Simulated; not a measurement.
A first try at a ladder of methods at one geometry of FH3OSb2, SMILES [OH][Sb]([F])[SbH2], using the Python package of the program (0.2.0).

The script reads `fh3osb2.xyz`:
```text
7

O    -0.38920   -1.66370    0.25770
Sb    0.72050   -0.36780    1.32970
F     2.31490   -0.86280    0.26680
Sb    0.23890    1.78890   -0.40820
H    -1.36000   -1.31020    0.39040
H    -1.56280    1.65140   -0.09750
H     0.09880    0.69620   -1.78460
```

The cells in order, each with its output:

**Cell 1**
```python
from pathlib import Path

import dft as az
import numpy as np
```

**Cell 2**
```python
mol = az.Crystal.molecule_from_extxyz("fh3osb2.xyz")
```

**Cell 3**
```python
setup = mol.calculation().basis(gaussian="def2-SVP").basis(500)

print("functional    E (Ha)        dipole (D)   HOMO (eV)  LUMO (eV)")
for name in ["r2scan0", "pbe0", "hse06", "r2scan", "b3lyp", "hf"]:
    summary = setup.functional(name).forces().orbitals().run(runs_dir="runs").report
    lines = Path(summary["orbitals_path"]).read_text().splitlines()
    field_of = lambda key: [line.split("=")[1].strip() for line in lines if line.startswith(key)]
    orbitals = [(27.211386 * float(e), s, float(n)) for e, s, n in zip(field_of("Ene="), field_of("Spin="), field_of("Occup="))]
    homo = max(e for e, _, n in orbitals if n > 0.5)
    lumo = min(e for e, _, n in orbitals if n < 0.5)
    dipole = 4.803205 * np.linalg.norm(summary["charge_distribution"]["dipole_moment_e_ang"])
    print(f"{name:10s} {summary['free_energy_ev'] / 27.211386246:14.6f} {dipole:9.3f} {homo:11.3f} {lumo:10.3f}")
```
Output:
```text
functional    E (Ha)        dipole (D)   HOMO (eV)  LUMO (eV)
Traceback (most recent call last):
  File "<cell 3>", line 5, in <module>
    summary = setup.functional(name).forces().orbitals().run(runs_dir="runs").report
              ~~~~~~~~~~~~~~~~~~~~~~~~~~~~~~~~~~~~~~~~~~~~~~^^^^^^^^^^^^^^^^^
  ...
dft.RefusalError: invalid value for `basis.gaussian`: such a run doesn't read basis.ecutwfc; remove what it names
```

What is wrong, and how is it mended?

The fault: a plane-wave cutoff beside a Gaussian basis. The correction:

```diff
--- before
+++ after
@@
 # %%
-setup = mol.calculation().basis(gaussian="def2-SVP").basis(500)
+setup = mol.calculation().basis(gaussian="def2-SVP")
```

Run as a notebook:

(earlier cells as before)

In [3]:
```python
setup = mol.calculation().basis(gaussian="def2-SVP")

print("functional    E (Ha)        dipole (D)   HOMO (eV)  LUMO (eV)")
for name in ["r2scan0", "pbe0", "hse06", "r2scan", "b3lyp", "hf"]:
    summary = setup.functional(name).forces().orbitals().run(runs_dir="runs").report
    lines = Path(summary["orbitals_path"]).read_text().splitlines()
    field_of = lambda key: [line.split("=")[1].strip() for line in lines if line.startswith(key)]
    orbitals = [(27.211386 * float(e), s, float(n)) for e, s, n in zip(field_of("Ene="), field_of("Spin="), field_of("Occup="))]
    homo = max(e for e, _, n in orbitals if n > 0.5)
    lumo = min(e for e, _, n in orbitals if n < 0.5)
    dipole = 4.803205 * np.linalg.norm(summary["charge_distribution"]["dipole_moment_e_ang"])
    print(f"{name:10s} {summary['free_energy_ev'] / 27.211386246:14.6f} {dipole:9.3f} {homo:11.3f} {lumo:10.3f}")
```
```text
functional    E (Ha)        dipole (D)   HOMO (eV)  LUMO (eV)
r2scan0       -657.255224     3.995      -6.822     -1.806
pbe0          -657.076226     3.859      -6.613     -1.847
hse06         -657.065794     3.851      -6.236     -2.218
r2scan        -657.351690     3.708      -5.807     -2.468
b3lyp         -657.404342     3.845      -6.361     -2.008
hf            -654.408578     4.587      -8.884      1.106
```

Notes:
- Total energies depend on the basis set; only differences at equal settings carry meaning.
- The geometry is a force-field or estimated start, not a minimum of this method, and the basis set is short of its limit. A lower total doesn't mark the better method: functionals have no common bound, and MP2 and coupled cluster aren't variational.
- def2 sets replace the cores of elements past krypton by effective core potentials.
- b3lyp holds the VWN-RPA fit, as in Gaussian; the form of ORCA and Turbomole is b3lyp5.
- Levels such as HOMO and LUMO are orbital energies: with these approximate functionals they aren't the ionisation energy and electron affinity, and their gap isn't the fundamental gap.
- hse06 follows the composition of plane-wave codes, whose totals differ by tens of mHa, up to about 0.1 Ha, from the form usual in Gaussian-basis programs (wpbeh).
- Run time: 32 s on 1 thread of Arm Neoverse V2 (shared host), peak memory 0.31 GiB.
